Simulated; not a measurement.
# GeAs5: what a guessed cell relaxes into, part 2 of 2

Where does this trial cell of GeAs5 go when cell and atoms are let free?

DFT PBE, scalar-relativistic, plane waves, PAW. Earlier steps stand in the parts before.

## 4. Final relaxation

The end of the coarse run is made exact in the group found at a tolerance of 0.06 Å and reduced to its primitive cell.

File input.yaml:

```yaml
crystal:
  lattice:
    - [0.0, 3.9266797963, 3.9266797963]
    - [3.9266797963, 0.0, 3.9266797963]
    - [3.9266797963, 3.9266797963, 0.0]
  atoms:
    - { symbol: Ge, position: [0.0, 0.0, 0.0] }
    - { symbol: As, position: [0.75, 0.75, 0.75] }
    - { symbol: As, position: [0.3746021614, 0.3746021614, 0.8761935159] }
    - { symbol: As, position: [0.3746021614, 0.8761935159, 0.3746021614] }
    - { symbol: As, position: [0.8761935159, 0.3746021614, 0.3746021614] }
    - { symbol: As, position: [0.3746021614, 0.3746021614, 0.3746021614] }
basis:
  ecutwfc: 420
kpoints:
  mp_grid: { grid: [8, 8, 8] }
hamiltonian:
  xc: pbe
scf:
  occupations: { method: gaussian, width: 0.1 }
output:
  forces: true
  stress: true
  eigenvalues: true
  write_density: true
  write_potential: true
  elf: true
  volumetric_format: npy
relax:
  adjacent_minimum: "off"
  f_tol: 0.01
  max_steps: 80
  cell: { stress_tol: 0.05 }
```

Command:

```console
dft run input.yaml --threads 1 --pin off --max-ram 2560MiB --backend cpu --events-out ev --progress --plain --runs-dir out
```

The program printed:

```text
Warning: RAYON_NUM_THREADS=1 ignored (pool sized by the plan → 1); use --threads N
Engine: dft, x86_64-unknown-linux-gnu
Pseudopotentials: kind: paw
Pseudopotential: Ge, paw, valence charge 14, recommended cutoff 420 eV (normal), Ge.paw
Pseudopotential: As, paw, valence charge 15, recommended cutoff 420 eV (normal), As.paw
Functional definition: PBE
  parameter kappa = 0.804
  parameter beta = 0.06672455060314922
  exchange = pbe_x(kappa = kappa, mu = beta*pi^2/3)
  correlation = pbe_c(beta = beta)
Crystal: 6 atoms, lattice volume = 121.089 Å³
Basis set: ecut = 420 eV, 2421 PW (Γ), exchange–correlation on 80×80×80 points (8 copies of the dense FFT grid, shifted against one another)
Bands: 54, of which v1, the nominal top of the filled ones, is band 45 counted from 1 (44 counted from 0)
Symmetry: 24 space group operations
Space group: F-43m (ITA 216), of the structure as read, at distance tolerance 4.9e-5 Å
k-points: 29 of 512 (time reversal used)
Non-local potential: Ge, projectors of the file, l = 0: 2, l = 1: 2, l = 2: 3, l = 3: 1
Non-local potential: As, projectors of the file, l = 0: 2, l = 1: 2, l = 2: 3, l = 3: 1
PAW form: soft (Blöchl's): semilocal exchange-correlation on the pseudo side does not see the compensation charge
PAW one-centre angular grid: Ge, 590 points (default); XC on 64 Gauss nodes
PAW one-centre angular grid: As, 590 points (default); XC on 64 Gauss nodes
Initial density: superposition of atomic densities (neutral atoms: chi_scale 0, normalization atom), corrected by the library's trained network
Initial wavefunctions: pseudopotential atomic-orbital guess
Functional: x = pbe(κ = 0.804, μ = 0.2195149727645171), c = pbe(β = 0.06672455060314922)
SCF iter   1: F=—  HF=-28572.195742 eV  |F-HF|=—  |Δ(HF+E_count)|=         —  Δρ=2.45e-3  dr2=1.94e-2  ethr=1.77e-3  ⟨swp⟩=6.8  Hψ=5682  notcnv=0
preconditioner: auto → Kerker (q_TF=auto, 2.592 Å⁻¹)  [metal: Δε(μ)=0.045 eV  Ē_g=8.530 eV  σ=0.100 eV  W_gap=0.24  n_scr=26 (ndim 8)  ℏωp=18.2 eV  f_vac=0.000  D(μ)=4.33/eV (n_scr^D=26)]
SCF iter   2: F=—  HF=-28572.192668 eV  |F-HF|=—  |Δ(HF+E_count)|=   3.07e-3  Δρ=1.10e-3  dr2=3.10e-3  ethr=2.18e-5  ⟨swp⟩=1.0  Hψ=1827  notcnv=0
SCF iter   3: F=—  HF=-28572.192556 eV  |F-HF|=—  |Δ(HF+E_count)|=   1.12e-4  Δρ=4.09e-4  dr2=3.07e-4  ethr=3.48e-6  ⟨swp⟩=2.0  Hψ=2141  notcnv=0
SCF iter   4: F=—  HF=-28572.192541 eV  |F-HF|=—  |Δ(HF+E_count)|=   1.52e-5  Δρ=1.94e-4  dr2=5.19e-5  ethr=3.45e-7  ⟨swp⟩=2.0  Hψ=2219  notcnv=0
SCF iter   5: F=—  HF=-28572.192533 eV  |F-HF|=—  |Δ(HF+E_count)|=   8.35e-6  Δρ=3.91e-5  dr2=2.16e-6  ethr=5.84e-8  ⟨swp⟩=2.0  Hψ=1790  notcnv=0
SCF iter   6: F=—  HF=-28572.192533 eV  |F-HF|=—  |Δ(HF+E_count)|=   2.04e-7  Δρ=1.87e-5  dr2=4.26e-7  ethr=2.42e-9  ⟨swp⟩=2.0  Hψ=2218  notcnv=0
SCF iter   7: F=-28572.192533 eV  HF=-28572.192533 eV  |F-HF|=4.77e-8  |Δ(HF+E_count)|=   7.41e-8  Δρ=5.40e-6  dr2=4.18e-8  ethr=1.12e-10  ⟨swp⟩=10.3  Hψ=9573  notcnv=0
SCF 1 converged in 7 iterations: F = -28572.192533 eV  dr2 = 4.18e-8
relax step   1: F+E_penalty+E_count = -28572.19253254 eV  Δ(F+E_penalty+E_count) = +0.000e0 eV  max|allowed force component| = 5.352e-2 eV/Å  Δτ_max = 0.0000 Å  P = +0.845 GPa  Ω = 121.089 Å³  (7 SCF iters, dr2 threshold 1.00e-7 eV, accepted)
Crystal: 6 atoms, lattice volume = 123.058 Å³
Initial density: handed on by an earlier stage of this run
Initial wavefunctions: those handed on with the density
iter 1 solved again at ethr=6.64e-7 eV; its pass at ethr=3.10e-3 eV (dr2=5.91e-4 eV) is discarded
SCF iter   1: F=—  HF=-28572.198073 eV  |F-HF|=—  |Δ(HF+E_count)|=         —  Δρ=5.37e-4  dr2=6.18e-4  ethr=6.64e-7  ⟨swp⟩=1.9  Hψ=6689  notcnv=0
preconditioner: auto → Kerker (q_TF=auto, 2.585 Å⁻¹)  [metal: Δε(μ)=0.039 eV  Ē_g=8.431 eV  σ=0.100 eV  W_gap=0.22  n_scr=26 (ndim 8)  ℏωp=18.0 eV  f_vac=0.000  D(μ)=4.52/eV (n_scr^D=26)]
SCF iter   2: F=—  HF=-28572.198019 eV  |F-HF|=—  |Δ(HF+E_count)|=   5.32e-5  Δρ=3.29e-4  dr2=2.31e-4  ethr=6.64e-7  ⟨swp⟩=1.0  Hψ=1566  notcnv=0
SCF iter   3: F=—  HF=-28572.197987 eV  |F-HF|=—  |Δ(HF+E_count)|=   3.28e-5  Δρ=7.31e-5  dr2=1.11e-5  ethr=2.59e-7  ⟨swp⟩=2.0  Hψ=1844  notcnv=0
SCF iter   4: F=—  HF=-28572.197982 eV  |F-HF|=—  |Δ(HF+E_count)|=   4.47e-6  Δρ=3.22e-5  dr2=2.62e-6  ethr=1.25e-8  ⟨swp⟩=2.2  Hψ=2496  notcnv=0
SCF iter   5: F=-28572.197982 eV  HF=-28572.197982 eV  |F-HF|=1.08e-7  |Δ(HF+E_count)|=   3.47e-7  Δρ=7.73e-6  dr2=1.56e-7  ethr=6.74e-10  ⟨swp⟩=6.0  Hψ=9429  notcnv=0
SCF 2 converged in 5 iterations: F = -28572.197982 eV  dr2 = 1.56e-7
relax step   2: F+E_penalty+E_count = -28572.19798164 eV  Δ(F+E_penalty+E_count) = -5.449e-3 eV  max|allowed force component| = 3.619e-2 eV/Å  Δτ_max = 0.0073 Å  P = -0.253 GPa  Ω = 123.058 Å³  energy of the carried Pulay correction = -3.123e-4 eV  (5 SCF iters, dr2 threshold 6.00e-7 eV, accepted)
Crystal: 6 atoms, lattice volume = 122.770 Å³
iter 1 solved again at ethr=1.16e-7 eV; its pass at ethr=3.10e-3 eV (dr2=1.03e-4 eV) is discarded
SCF iter   1: F=—  HF=-28572.199612 eV  |F-HF|=—  |Δ(HF+E_count)|=         —  Δρ=3.45e-4  dr2=1.14e-4  ethr=1.16e-7  ⟨swp⟩=2.0  Hψ=6465  notcnv=0
preconditioner: auto → Kerker (q_TF=auto, 2.586 Å⁻¹)  [metal: Δε(μ)=0.029 eV  Ē_g=8.444 eV  σ=0.100 eV  W_gap=0.16  n_scr=26 (ndim 8)  ℏωp=18.0 eV  f_vac=0.000  D(μ)=4.53/eV (n_scr^D=26)]
SCF iter   2: F=—  HF=-28572.199606 eV  |F-HF|=—  |Δ(HF+E_count)|=   5.52e-6  Δρ=2.20e-4  dr2=5.81e-5  ethr=1.16e-7  ⟨swp⟩=1.0  Hψ=1566  notcnv=0
SCF iter   3: F=—  HF=-28572.199602 eV  |F-HF|=—  |Δ(HF+E_count)|=   4.73e-6  Δρ=2.40e-5  dr2=1.18e-6  ethr=6.53e-8  ⟨swp⟩=2.0  Hψ=1803  notcnv=0
SCF iter   4: F=-28572.199601 eV  HF=-28572.199601 eV  |F-HF|=1.35e-7  |Δ(HF+E_count)|=   2.03e-7  Δρ=1.13e-5  dr2=1.53e-7  ethr=1.80e-10  ⟨swp⟩=8.8  Hψ=12877  notcnv=0
SCF 3 converged in 4 iterations: F = -28572.199601 eV  dr2 = 1.53e-7
relax step   3: F+E_penalty+E_count = -28572.19960125 eV  Δ(F+E_penalty+E_count) = -1.620e-3 eV  max|allowed force component| = 2.740e-2 eV/Å  Δτ_max = 0.0057 Å  P = -0.098 GPa  Ω = 122.770 Å³  energy of the carried Pulay correction = -2.669e-4 eV  (4 SCF iters, dr2 threshold 1.60e-7 eV, accepted)
Crystal: 6 atoms, lattice volume = 122.573 Å³
iter 1 solved again at ethr=9.33e-7 eV; its pass at ethr=3.10e-3 eV (dr2=8.30e-4 eV) is discarded
SCF iter   1: F=—  HF=-28572.201304 eV  |F-HF|=—  |Δ(HF+E_count)|=         —  Δρ=9.36e-4  dr2=9.15e-4  ethr=9.33e-7  ⟨swp⟩=2.0  Hψ=5720  notcnv=0
preconditioner: auto → Kerker (q_TF=auto, 2.587 Å⁻¹)  [metal: Δε(μ)=0.027 eV  Ē_g=8.464 eV  σ=0.100 eV  W_gap=0.15  n_scr=26 (ndim 8)  ℏωp=18.1 eV  f_vac=0.000  D(μ)=4.64/eV (n_scr^D=26)]
SCF iter   2: F=—  HF=-28572.201285 eV  |F-HF|=—  |Δ(HF+E_count)|=   1.95e-5  Δρ=5.94e-4  dr2=4.48e-4  ethr=9.33e-7  ⟨swp⟩=1.0  Hψ=1566  notcnv=0
SCF iter   3: F=—  HF=-28572.201246 eV  |F-HF|=—  |Δ(HF+E_count)|=   3.85e-5  Δρ=6.84e-5  dr2=9.75e-6  ethr=5.04e-7  ⟨swp⟩=2.0  Hψ=1804  notcnv=0
SCF iter   4: F=—  HF=-28572.201241 eV  |F-HF|=—  |Δ(HF+E_count)|=   5.05e-6  Δρ=3.41e-5  dr2=1.86e-6  ethr=1.10e-8  ⟨swp⟩=2.0  Hψ=2864  notcnv=0
SCF iter   5: F=—  HF=-28572.201241 eV  |F-HF|=—  |Δ(HF+E_count)|=   4.39e-7  Δρ=1.06e-5  dr2=1.37e-7  ethr=2.09e-9  ⟨swp⟩=2.0  Hψ=2863  notcnv=0
SCF iter   6: F=-28572.201241 eV  HF=-28572.201241 eV  |F-HF|=1.38e-8  |Δ(HF+E_count)|=   1.57e-8  Δρ=3.19e-6  dr2=1.06e-8  ethr=5.27e-11  ⟨swp⟩=7.1  Hψ=8437  notcnv=0
SCF 4 converged in 6 iterations: F = -28572.201241 eV  dr2 = 1.06e-8
relax step   4: F+E_penalty+E_count = -28572.20124095 eV  Δ(F+E_penalty+E_count) = -1.640e-3 eV  max|allowed force component| = 1.567e-3 eV/Å  Δτ_max = 0.0155 Å  P = +0.071 GPa  Ω = 122.573 Å³  energy of the carried Pulay correction = -2.359e-4 eV  (6 SCF iters, dr2 threshold 4.69e-8 eV, accepted)
Crystal: 6 atoms, lattice volume = 122.717 Å³
iter 1 solved again at ethr=1.14e-8 eV; its pass at ethr=3.10e-3 eV (dr2=1.02e-5 eV) is discarded
SCF iter   1: F=—  HF=-28572.201264 eV  |F-HF|=—  |Δ(HF+E_count)|=         —  Δρ=8.40e-5  dr2=1.09e-5  ethr=1.14e-8  ⟨swp⟩=2.0  Hψ=6497  notcnv=0
preconditioner: auto → Kerker (q_TF=auto, 2.586 Å⁻¹)  [metal: Δε(μ)=0.027 eV  Ē_g=8.458 eV  σ=0.100 eV  W_gap=0.15  n_scr=26 (ndim 8)  ℏωp=18.1 eV  f_vac=0.000  D(μ)=4.64/eV (n_scr^D=26)]
SCF iter   2: F=—  HF=-28572.201259 eV  |F-HF|=—  |Δ(HF+E_count)|=   4.78e-6  Δρ=5.23e-5  dr2=4.62e-6  ethr=1.14e-8  ⟨swp⟩=1.0  Hψ=1566  notcnv=0
SCF iter   3: F=—  HF=-28572.201259 eV  |F-HF|=—  |Δ(HF+E_count)|=   5.80e-7  Δρ=7.75e-6  dr2=1.48e-7  ethr=5.19e-9  ⟨swp⟩=2.0  Hψ=1808  notcnv=0
SCF iter   4: F=—  HF=-28572.201259 eV  |F-HF|=—  |Δ(HF+E_count)|=   3.16e-8  Δρ=3.71e-6  dr2=3.50e-8  ethr=1.66e-10  ⟨swp⟩=2.0  Hψ=2284  notcnv=0
SCF iter   5: F=-28572.201259 eV  HF=-28572.201259 eV  |F-HF|=1.04e-9  |Δ(HF+E_count)|=   9.78e-9  Δρ=1.07e-6  dr2=2.34e-9  ethr=1.41e-11  ⟨swp⟩=6.3  Hψ=7629  notcnv=0
SCF 5 converged in 5 iterations: F = -28572.201259 eV  dr2 = 2.34e-9
relax step   5: F+E_penalty+E_count = -28572.20125882 eV  Δ(F+E_penalty+E_count) = -1.787e-5 eV  max|allowed force component| = 2.455e-4 eV/Å  Δτ_max = 0.0013 Å  P = +0.001 GPa  Ω = 122.717 Å³  energy of the carried Pulay correction = -2.586e-4 eV  (5 SCF iters, dr2 threshold 1.25e-8 eV, accepted)
Initial wavefunctions: pseudopotential atomic-orbital guess (no wavefunctions were taken with the density)
iter 1 solved again at ethr=1.82e-8 eV; its pass at ethr=3.10e-3 eV (dr2=1.62e-5 eV) is discarded
SCF iter   1: F=—  HF=-28572.200892 eV  |F-HF|=—  |Δ(HF+E_count)|=         —  Δρ=2.98e-4  dr2=2.28e-6  ethr=1.82e-8  ⟨swp⟩=2.6  Hψ=8908  notcnv=0
preconditioner: auto → Kerker (q_TF=auto, 2.586 Å⁻¹)  [metal: Δε(μ)=0.027 eV  Ē_g=8.458 eV  σ=0.100 eV  W_gap=0.15  n_scr=26 (ndim 8)  ℏωp=18.1 eV  f_vac=0.000  D(μ)=4.63/eV (n_scr^D=26)]
SCF iter   2: F=—  HF=-28572.201355 eV  |F-HF|=—  |Δ(HF+E_count)|=   4.64e-4  Δρ=1.52e-4  dr2=6.02e-7  ethr=2.56e-9  ⟨swp⟩=1.0  Hψ=1566  notcnv=0
SCF iter   3: F=—  HF=-28572.201517 eV  |F-HF|=—  |Δ(HF+E_count)|=   1.61e-4  Δρ=8.25e-6  dr2=2.93e-9  ethr=6.76e-10  ⟨swp⟩=1.9  Hψ=1638  notcnv=0
SCF iter   4: F=—  HF=-28572.201517 eV  |F-HF|=—  |Δ(HF+E_count)|=   4.52e-7  Δρ=7.53e-7  dr2=4.29e-10  ethr=3.29e-12  ⟨swp⟩=2.0  Hψ=2864  notcnv=0
SCF iter   5: F=—  HF=-28572.201517 eV  |F-HF|=—  |Δ(HF+E_count)|=  1.53e-10  Δρ=3.07e-7  dr2=7.91e-11  ethr=1.00e-12  ⟨swp⟩=2.0  Hψ=1711  notcnv=0
SCF iter   6: F=-28572.201517 eV  HF=-28572.201517 eV  |F-HF|=7.28e-12  |Δ(HF+E_count)|=  1.16e-10  Δρ=4.85e-8  dr2=4.26e-12  ethr=1.00e-12  ⟨swp⟩=5.0  Hψ=6277  notcnv=0
SCF 6 converged in 6 iterations: F = -28572.201517 eV  dr2 = 4.26e-12
relax step   6: F+E_penalty+E_count = -28572.20151704 eV  Δ(F+E_penalty+E_count) = -2.582e-4 eV  max|allowed force component| = 2.386e-4 eV/Å  Δτ_max = 0.0000 Å  P = +0.002 GPa  Ω = 122.717 Å³  stress off target by 2.17e-3 GPa  SCF on the basis re-selected at this cell (its energy is not comparable with the rows above)  (6 SCF iters)
basis re-selected at this cell: Δ(F+E_penalty+E_count) = -2.582e-4 eV, ΔP = +0.001 GPa vs the last step (what re-selecting the basis moved, of the pressure what is left beyond the Pulay correction that the steps carried, after the strain that the cell walked since its last selection, with what the two solves' SCF thresholds leave and, on support functions, any second-order correction that the steps lacked; it is no measure of the basis error at this ecutwfc). This SCF's stress stands 2.17e-3 GPa from its target on what of the cell is left free (relax.cell.stress_tol is 5.00e-2 GPa) and its largest allowed force component is 2.39e-4 eV/Å (relax.f_tol is 1.00e-2 eV/Å): within both
SCF converged after 6 iterations
Free energy (F): -28572.201517 eV
Harris-Foulkes:  -28572.201517 eV  (|F-HF|=7.28e-12)
Internal energy: -28572.178352 eV  (E = F + TS)
E sigma→0 (E₀):  -28572.189935 eV
Entropy (-TS):   -0.023165 eV (-3.861 meV/atom)
Fermi energy:    11.198730 eV
--- Per-component energies (eV) ---
  E_band       = -1241.279798
  E_kinetic    = 617.124693
  E_local      = -10027.407892  (includes V_loc(G=0)·N_el)
  E_nonlocal   = -2942.663461
  E_hartree    = 5351.219803
  E_xc         = -470.331382
  E_vxc        = -458.444947  (∫ρ·V_xc dr)
  E_paw        = -11183.868189  (= ΣΔE_a)
  E_vpaw       = 867.671998  (= ΣTr[D̂ρ^β])
  E_aug_tail   = 0.000262  (compensation charges beyond the density's cutoff)
  E_ewald      = -9916.252186
  E_smearing   = -0.023165  (= −TS)
  E_closure    = -0.000000  (closes the sum)
  Σ components = -28572.201517   (vs F -28572.201517, Δ=0.00e0)
--- Forces (eV/Å), atoms counted from 1 ---
  atom   1  Ge    -0.00000000    -0.00000000     0.00000000
  atom   2  As    -0.00000000    -0.00000000     0.00000000
  atom   3  As    -0.00023860    -0.00023860     0.00023860
  atom   4  As    -0.00023860     0.00023860    -0.00023860
  atom   5  As     0.00023860    -0.00023860    -0.00023860
  atom   6  As     0.00023860     0.00023860     0.00023860
  max |Σ_I F_I| component: 2.28e-17 eV/Å
--- Stress (GPa, compression-positive) ---
        0.002165       0.000000       0.000000
        0.000000       0.002165       0.000000
        0.000000      -0.000000       0.002165
  P = ⅓ Tr σ = 0.0022 GPa (0.022 kbar)
--- Band table (eV; the first three rows and the last of 29) ---
  k-point 0: bands = ["-25.1112", "-25.0887", "-25.0887", "-25.0887", "-25.0871", "-25.0871", "-25.0428", "-25.0428", "-25.0428", "-25.0303", "-25.0303", "-25.0303", "-25.0286", "-25.0286", "-25.0286", "-25.0261", "-25.0261", "-25.0034", "-25.0034", "-25.0034", "-24.8073", "-24.8073", "-24.8073", "-24.8069", "-24.8069", "-14.0858", "-14.0858", "-14.0855", "-14.0855", "-14.0855", "-3.6437", "1.3895", "1.7915", "1.7915", "1.7915", "3.2744", "4.5704", "5.8682", "5.8682", "5.8682", "8.1391", "8.1391", "9.0851", "9.0851", "9.0851", "13.7008", "13.7008", "13.7008", "14.8833", "14.8833", "14.8833", "17.7720", "17.7776", "17.7776"]
  k-point 1: bands = ["-25.1094", "-25.0880", "-25.0879", "-25.0879", "-25.0850", "-25.0850", "-25.0429", "-25.0422", "-25.0422", "-25.0328", "-25.0307", "-25.0307", "-25.0292", "-25.0292", "-25.0286", "-25.0263", "-25.0263", "-25.0058", "-25.0058", "-25.0034", "-24.8073", "-24.8073", "-24.8073", "-24.8069", "-24.8069", "-14.0858", "-14.0858", "-14.0855", "-14.0855", "-14.0855", "-3.5506", "1.0882", "1.4418", "1.7514", "1.7514", "3.5541", "4.6100", "5.9895", "5.9895", "6.3324", "7.7774", "7.7774", "9.5134", "9.7264", "9.7264", "12.9332", "13.4739", "13.4739", "14.4480", "14.4480", "14.9037", "16.9996", "17.5726", "17.5726"]
  k-point 2: bands = ["-25.1050", "-25.0873", "-25.0873", "-25.0851", "-25.0772", "-25.0772", "-25.0438", "-25.0407", "-25.0407", "-25.0390", "-25.0331", "-25.0331", "-25.0301", "-25.0301", "-25.0286", "-25.0267", "-25.0267", "-25.0121", "-25.0121", "-25.0034", "-24.8073", "-24.8073", "-24.8072", "-24.8069", "-24.8069", "-14.0858", "-14.0858", "-14.0855", "-14.0854", "-14.0854", "-3.2805", "0.1145", "1.3221", "1.6619", "1.6619", "3.5436", "5.0268", "6.1518", "6.1518", "7.5834", "7.6587", "7.6587", "10.4213", "10.7882", "10.7882", "11.7092", "12.3636", "12.3636", "14.3208", "14.3208", "14.9540", "15.2971", "17.0663", "17.0663"]
  k-point 28: bands = ["-25.0855", "-25.0806", "-25.0802", "-25.0802", "-25.0612", "-25.0584", "-25.0544", "-25.0496", "-25.0401", "-25.0400", "-25.0386", "-25.0374", "-25.0320", "-25.0313", "-25.0303", "-25.0281", "-25.0275", "-25.0263", "-25.0197", "-25.0184", "-24.8073", "-24.8072", "-24.8072", "-24.8068", "-24.8068", "-14.0859", "-14.0858", "-14.0855", "-14.0854", "-14.0853", "-1.8779", "-1.4858", "-0.0355", "0.7280", "2.0637", "3.2900", "6.2941", "6.3694", "8.8616", "9.0436", "9.2833", "9.4924", "9.4983", "9.5388", "10.9167", "11.7666", "12.8962", "13.0496", "13.1455", "13.2955", "13.7930", "14.0424", "14.0958", "14.1105"]
--- Relaxed structure (5 steps of the walk, 5 accepted, 1 SCFs on fresh bases) ---
  F+E_penalty+E_count = -28572.20151704 eV   max|allowed force component| = 2.386e-4 eV/Å   (the final SCF, on the basis selected at the relaxed cell)
  cell:  # Å, volume = 122.7171 Å³
    - [-4.1251259752842916e-33, 3.944195291889824, 3.944195291889824]
    - [3.944195291889824, 6.236532755750381e-34, 3.944195291889824]
    - [3.944195291889824, 3.944195291889824, -9.654653276605582e-34]
  atoms:
    - { symbol: Ge, position: [-1.0584281556787807e-19, 1.2425025472930433e-19, 9.203719580712546e-21] }
    - { symbol: As, position: [0.75, 0.75, 0.75] }
    - { symbol: As, position: [0.37679039622307936, 0.37679039622307936, 0.8696288113307618] }
    - { symbol: As, position: [0.37679039622307936, 0.8696288113307618, 0.3767903962230794] }
    - { symbol: As, position: [0.8696288113307618, 0.37679039622307936, 0.3767903962230794] }
    - { symbol: As, position: [0.37679039622307936, 0.37679039622307936, 0.37679039622307936] }
```

Run time: 78 s. Hardware: 1 thread of Intel Xeon 6975P-C (Granite Rapids), shared host; peak memory 0.51 GiB.

The steps of the relaxation:

```
step  energy from step 1 (eV/cell)  largest force component (eV/Å)  pressure (GPa)  volume (Å³)
   1                        0.0000                          0.0535            0.85       121.09
   2                       -0.0054                          0.0362           -0.25       123.06
   3                       -0.0071                          0.0274           -0.10       122.77
   4                       -0.0087                          0.0016            0.07       122.57
   5                       -0.0087                          0.0002            0.00       122.72
   6                       -0.0090                          0.0002            0.00       122.72
```

Step 1 is the start. Step 6 repeats the geometry before it on a plane-wave basis chosen anew for that cell, so its energy need not be comparable with the rows above.

Lengths and angles in the start's conventional setting:

|  | before | after | change |
| --- | --- | --- | --- |
| a (Å) | 7.853 | 7.888 | +0.4 % |
| b (Å) | 7.853 | 7.888 | +0.4 % |
| c (Å) | 7.853 | 7.888 | +0.4 % |
| volume (Å³/atom) | 20.18 | 20.45 | +1.3 % |
| shortest distance (Å) | 2.768 | 2.749 | -0.7 % |
| space group (0.01 Å) | F-43m | F-43m | same |

The run keeps the 24 symmetry operations of the start, so it could not have lowered the symmetry.

Axes a, b and c in the maps are those of this run's conventional cell (a, b, c = 7.888, 7.888, 7.888 Å).

Density in a lattice plane of the grid's cell (edges 7.89 and 7.89 Å, at 0.123 of the third edge), which holds As.

Values in e/Å³, 12 rows by 12 columns:
```
0.21 0.15 0.12 0.38 7.75 8.67 0.43 0.15 0.13 0.11 0.10 0.15
0.10 0.12 0.14 0.39 7.00 7.75 0.39 0.12 0.17 0.25 0.17 0.10
0.16 0.38 0.39 0.27 0.39 0.38 0.16 0.11 0.25 0.43 0.25 0.11
0.39 7.75 7.00 0.39 0.14 0.12 0.10 0.10 0.17 0.25 0.17 0.13
0.43 8.67 7.75 0.38 0.12 0.15 0.22 0.15 0.10 0.11 0.12 0.15
0.31 0.43 0.39 0.16 0.10 0.21 0.39 0.22 0.10 0.16 0.39 0.43
0.43 0.15 0.13 0.11 0.10 0.15 0.21 0.15 0.12 0.38 7.75 8.67
0.39 0.12 0.17 0.25 0.17 0.10 0.10 0.12 0.14 0.39 7.00 7.75
0.16 0.11 0.25 0.43 0.25 0.11 0.16 0.38 0.39 0.27 0.39 0.38
0.10 0.10 0.17 0.25 0.17 0.13 0.39 7.75 7.00 0.39 0.14 0.12
0.22 0.15 0.10 0.11 0.12 0.15 0.43 8.67 7.75 0.38 0.12 0.15
0.39 0.22 0.10 0.16 0.39 0.43 0.31 0.43 0.39 0.16 0.10 0.21
```
Columns run along the first of these edges and rows up along the second, over one cell in 12 and 12 even steps from the bottom left corner. Atoms in the plane (fractional): As at (0.12, 0.62), As at (0.62, 0.12), As at (0.38, 0.88), As at (0.88, 0.38).

ELF in the same plane.

Ten even steps from '0' (0.14) to '9' (0.65):
```
554103899789743321000255
432005993228840001221124
100014893238840025775200
013333699899830268997410
479986468997401489998410
899899633431001479986203
883239841000110257752004
883339950023442112110004
798789830245555200012334
668887400355555200478886
743321000255554103899789
840001221124432005993228
840025775200100014893238
830268997410013333699899
401489998410479986468997
001479986203899899633431
110257752004883239841000
442112110004883339950023
555200012334798789830245
555200478886668887400355
```
Columns run along the first of these edges and rows up along the second, over one cell in 24 and 20 even steps from the bottom left corner. Atoms in the plane (fractional): As at (0.12, 0.62), As at (0.62, 0.12), As at (0.38, 0.88), As at (0.88, 0.38).

Both are smooth fields of the valence electrons: close to the nuclei they are not physical.

Maxima of ELF outside the ion cores: 0.67 in the shell around As, 0.9 Å from As; 0.66 beside As, off the lines to its neighbours, 0.8 Å from As.

## 5. Outcome

What follows sums up all 2 parts. Changes of volume or cell count from the first structure of part 1.

```
                              quantity                                                                      value
symmetry at the end (tolerance 0.05 Å)                                                space group F-43m (No. 216)
                     conventional cell  a = 7.888 Å, b = 7.888 Å, c = 7.888 Å, α = 90.00°, β = 90.00°, γ = 90.00°
                                volume                                                              20.45 Å³/atom
              energy over the elements                                                              +0.58 eV/atom
                       gap on the mesh                                                               none (metal)
```

What this shows: The space group F-43m (No. 216) is kept, and the volume per atom shrinks by 9.2 % from the first guess. With a positive formation energy it can't be a ground state. No finished test with a distortion of lower symmetry is shown, so the end may be a saddle point.
